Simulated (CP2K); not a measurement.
# PM3 run of SiHCl2O2 (SMILES [O][Si](O)(Cl)Cl)

What is the vertical doublet–quartet gap of SiHCl2O2 at PM3? 

Program for the calculation: CP2K 2026.2.

17 further runs of the same task are left out: 11 that didn't finish, 6 set aside as unsound or not needed. Runs told in other sessions of the task aren't counted.

### Step 1. The system as given

SiHCl2O2: 6 atoms, total charge 0, spin state doublet. As SMILES, `[O][Si](O)(Cl)Cl`. The shape is that of a PBE0-D4/def2-TZVP optimisation. This is one conformer, not always the lowest.

Bond lengths: O1–Si2 1.648 Å, Si2–O3 1.616 Å, Si2–Cl4 2.015 Å, Si2–Cl5 2.031 Å, O3–H6 0.960 Å. Angles: O1–Si2–O3 113.7°, O1–Si2–Cl4 113.2°, O1–Si2–Cl5 98.7°, O3–Si2–Cl4 105.7°, O3–Si2–Cl5 114.0°, Cl4–Si2–Cl5 111.7°, Si2–O3–H6 117.6°.

### Step 2. The energy at PM3

File qs.inp:

```
&GLOBAL
  PROJECT qs
  RUN_TYPE ENERGY
  PRINT_LEVEL MEDIUM
&END GLOBAL

&FORCE_EVAL
  METHOD QS
  &DFT
    MULTIPLICITY 2
    UNRESTRICTED_KOHN_SHAM T
    &QS
      METHOD PM3
      EPS_DEFAULT 1.0E-10
      &SE
        &COULOMB
          CUTOFF [angstrom] 50
          RC_RANGE [angstrom] 0
        &END COULOMB
        &EXCHANGE
          CUTOFF [angstrom] 50
          RC_RANGE [angstrom] 0
        &END EXCHANGE
      &END SE
    &END QS
    &POISSON
      PERIODIC NONE
      POISSON_SOLVER ANALYTIC
    &END POISSON
    &SCF
      SCF_GUESS ATOMIC
      EPS_SCF 1.0E-06
      MAX_SCF 100
      ADDED_MOS 8
      &DIAGONALIZATION
        ALGORITHM STANDARD
      &END DIAGONALIZATION
      &MIXING
        METHOD DIRECT_P_MIXING
        ALPHA 0.4
      &END MIXING
    &END SCF
    &PRINT
      &MOMENTS
        PERIODIC F
        REFERENCE COM
        MAX_MOMENT 1
      &END MOMENTS
      &MO ON
        ENERGIES T
        OCCUPATION_NUMBERS T
        NDIGITS 6
        &EACH
          QS_SCF 0
        &END EACH
        ADD_LAST NUMERIC
      &END MO
      &HIRSHFELD OFF
      &END HIRSHFELD
    &END PRINT
  &END DFT
  &SUBSYS
    &CELL
      ABC 10.8 10.9 10.9
      PERIODIC NONE
    &END CELL
    &COORD
      UNIT bohr
      O     -2.3169932     0.3418515     2.2895922
      Si    -0.5119268     0.0778567    -0.2337591
      O      1.9878029    -1.6172276     0.2171295
      Cl    -2.3024423    -1.4913719    -3.2049755
      Cl     0.2105155     3.8021290    -0.8205191
      H      3.0124124    -1.2343691     1.6652267
    &END COORD
    &TOPOLOGY
      &CENTER_COORDINATES
      &END CENTER_COORDINATES
    &END TOPOLOGY
  &END SUBSYS
&END FORCE_EVAL
```

Launch:

```console
$ OMP_NUM_THREADS=1 cp2k.psmp -i qs.inp -o qs.out
```

What it wrote:

```text
CP2K| version string:                                       CP2K version 2026.2
[...]
 GLOBAL| Method name                                                        CP2K
[...]
 GLOBAL| Run type                                                         ENERGY
[...]
 *** WARNING in qs_environment.F:2191 :: More ADDED_MOs requested for beta ***
 *** spin than available.                                                  ***
 *** WARNING in qs_environment.F:2210 :: More added MOs requested than     ***
 *** available. The full set of unoccupied MOs will be used. Use           ***
 *** 'ADDED_MOS -1' to always use all available MOs and to get rid of this ***
[...]
                             - Atoms:                                          6
[...]
                             - Spherical basis functions:                     21
[...]
 Number of electrons:                                                         16
[...]
     1 P_Mix/Diag. 0.40E+00    0.0     0.40721725       -43.7435437864 -4.37E+01
[...]
    34 DIIS/Diag.  0.13E-05    0.0     0.00000080       -48.2328683501 -2.13E-11
  *** SCF run converged in    34 steps ***
  Core-core repulsion energy [eV]:                           1926.16223068421596
  Core Hamiltonian energy [eV]:                             -2084.11685282529152
  Two-electron integral energy [eV]:                        -2309.05694606999350
  Electronic energy [eV]:                                   -3238.64532586028827
  Total energy [eV]:                                        -1312.48309517607231
  Atomic reference energy [eV]:                              1304.57513079030878
  Heat of formation [kcal/mol]:                              -182.36200541936228
[...]
 SE_DIPOLE| Moment [Debye]         -1.48793134       0.77743232      -1.66280661
 SE_DIPOLE| Derivative [a.u.]       0.00000000       0.00000000       0.00000000
 ENERGY| Total FORCE_EVAL ( QS ) energy [hartree]            -48.232868350054289
[...]
```

It took 0.34 s on 1 thread of Arm Neoverse V1, shared host; peak memory 0.14 GiB.

### Step 3. The quartet, same level

File run.inp:

```
&GLOBAL
   PROJECT_NAME run
   RUN_TYPE ENERGY
   PRINT_LEVEL MEDIUM
&END GLOBAL

&FORCE_EVAL
   METHOD QUICKSTEP
   &DFT
      CHARGE 0
      MULTIPLICITY 4
      SPIN_POLARIZED T
      &QS
         METHOD PM3
         EPS_DEFAULT 1.0E-10
         &SE
            &COULOMB
               CUTOFF [angstrom] 50
               RC_RANGE [angstrom] 0
            &END COULOMB
            &EXCHANGE
               CUTOFF [angstrom] 50
               RC_RANGE [angstrom] 0
            &END EXCHANGE
         &END SE
      &END QS
      &POISSON
         PERIODIC NONE
         POISSON_SOLVER ANALYTIC
      &END POISSON
      &SCF
         SCF_GUESS ATOMIC
         EPS_SCF 1.0E-06
         MAX_SCF 40
         &OT ON
            MINIMIZER CG
            PRECONDITIONER FULL_SINGLE_INVERSE
         &END OT
         &OUTER_SCF
            EPS_SCF 1.0E-06
            MAX_SCF 10
         &END OUTER_SCF
      &END SCF
      &PRINT
         &MOMENTS
            PERIODIC F
            REFERENCE COM
            MAX_MOMENT 1
         &END MOMENTS
         &MO_CUBES
            NLUMO 3
            NHOMO -1
            WRITE_CUBE F
         &END MO_CUBES
         &HIRSHFELD OFF
         &END HIRSHFELD
      &END PRINT
   &END DFT
   &SUBSYS
      &CELL
         ABC [angstrom] 10.8 10.9 10.9
         PERIODIC NONE
      &END CELL
      &COORD
         UNIT bohr
         O     -2.3169932     0.3418515     2.2895922
         Si    -0.5119268     0.0778567    -0.2337591
         O      1.9878029    -1.6172276     0.2171295
         Cl    -2.3024423    -1.4913719    -3.2049755
         Cl     0.2105155     3.8021290    -0.8205191
         H      3.0124124    -1.2343691     1.6652267
      &END COORD
      &TOPOLOGY
         &CENTER_COORDINATES
         &END CENTER_COORDINATES
      &END TOPOLOGY
   &END SUBSYS
&END FORCE_EVAL
```

Launch:

```console
$ OMP_NUM_THREADS=1 cp2k.psmp -i run.inp -o run.out
```

What it wrote:

```text
CP2K| version string:                                       CP2K version 2026.2
[...]
 GLOBAL| Method name                                                        CP2K
[...]
 GLOBAL| Run type                                                         ENERGY
[...]
                             - Atoms:                                          6
[...]
                             - Spherical basis functions:                     21
[...]
 Number of electrons:                                                         17
[...]
     1 OT CG       0.80E-01    0.0     0.19445134       -44.1958474108 -4.42E+01
[...]
    27 OT CG       0.35E+00    0.0     0.00000078       -48.0855640203 -1.16E-10
  *** SCF run converged in    27 steps ***
  Core-core repulsion energy [eV]:                           1926.16223068421596
  Core Hamiltonian energy [eV]:                             -2063.60487384462567
  Two-electron integral energy [eV]:                        -2342.06419470752553
  Electronic energy [eV]:                                   -3234.63697119838844
  Total energy [eV]:                                        -1308.47474051417248
  Atomic reference energy [eV]:                              1304.57513079030878
  Heat of formation [kcal/mol]:                               -89.92714368780751
[...]
 SE_DIPOLE| Moment [Debye]         -2.18142455      -3.30073470      -1.42293004
 SE_DIPOLE| Derivative [a.u.]       0.00000000       0.00000000       0.00000000
 *** WARNING in qs_scf_post_se.F:140 :: Printing of MO cube files not ***
 *** implemented for Semi-Empirical method.                           ***
 ENERGY| Total FORCE_EVAL ( QS ) energy [hartree]            -48.085564020255049
[...]
```

It took 3.6 s on 1 thread of Arm Neoverse V1, shared host; peak memory 0.14 GiB.

### Step 4. What came out

At PM3:

```
                                        quantity            value
                           doublet: total energy     -48.23287 Eh
                          doublet: dipole moment           2.36 D
     doublet: HOMO energy (highest over α and β)        -10.72 eV
      doublet: LUMO energy (lowest over α and β)         -1.76 eV
                      doublet: heat of formation  -182.4 kcal/mol
                           quartet: total energy     -48.08556 Eh
                          quartet: dipole moment           4.20 D
                      quartet: heat of formation   -89.9 kcal/mol
vertical energy of the quartet above the doublet         4.008 eV
```

At this shape the quartet lies 4.01 eV (92 kcal/mol) above the doublet.
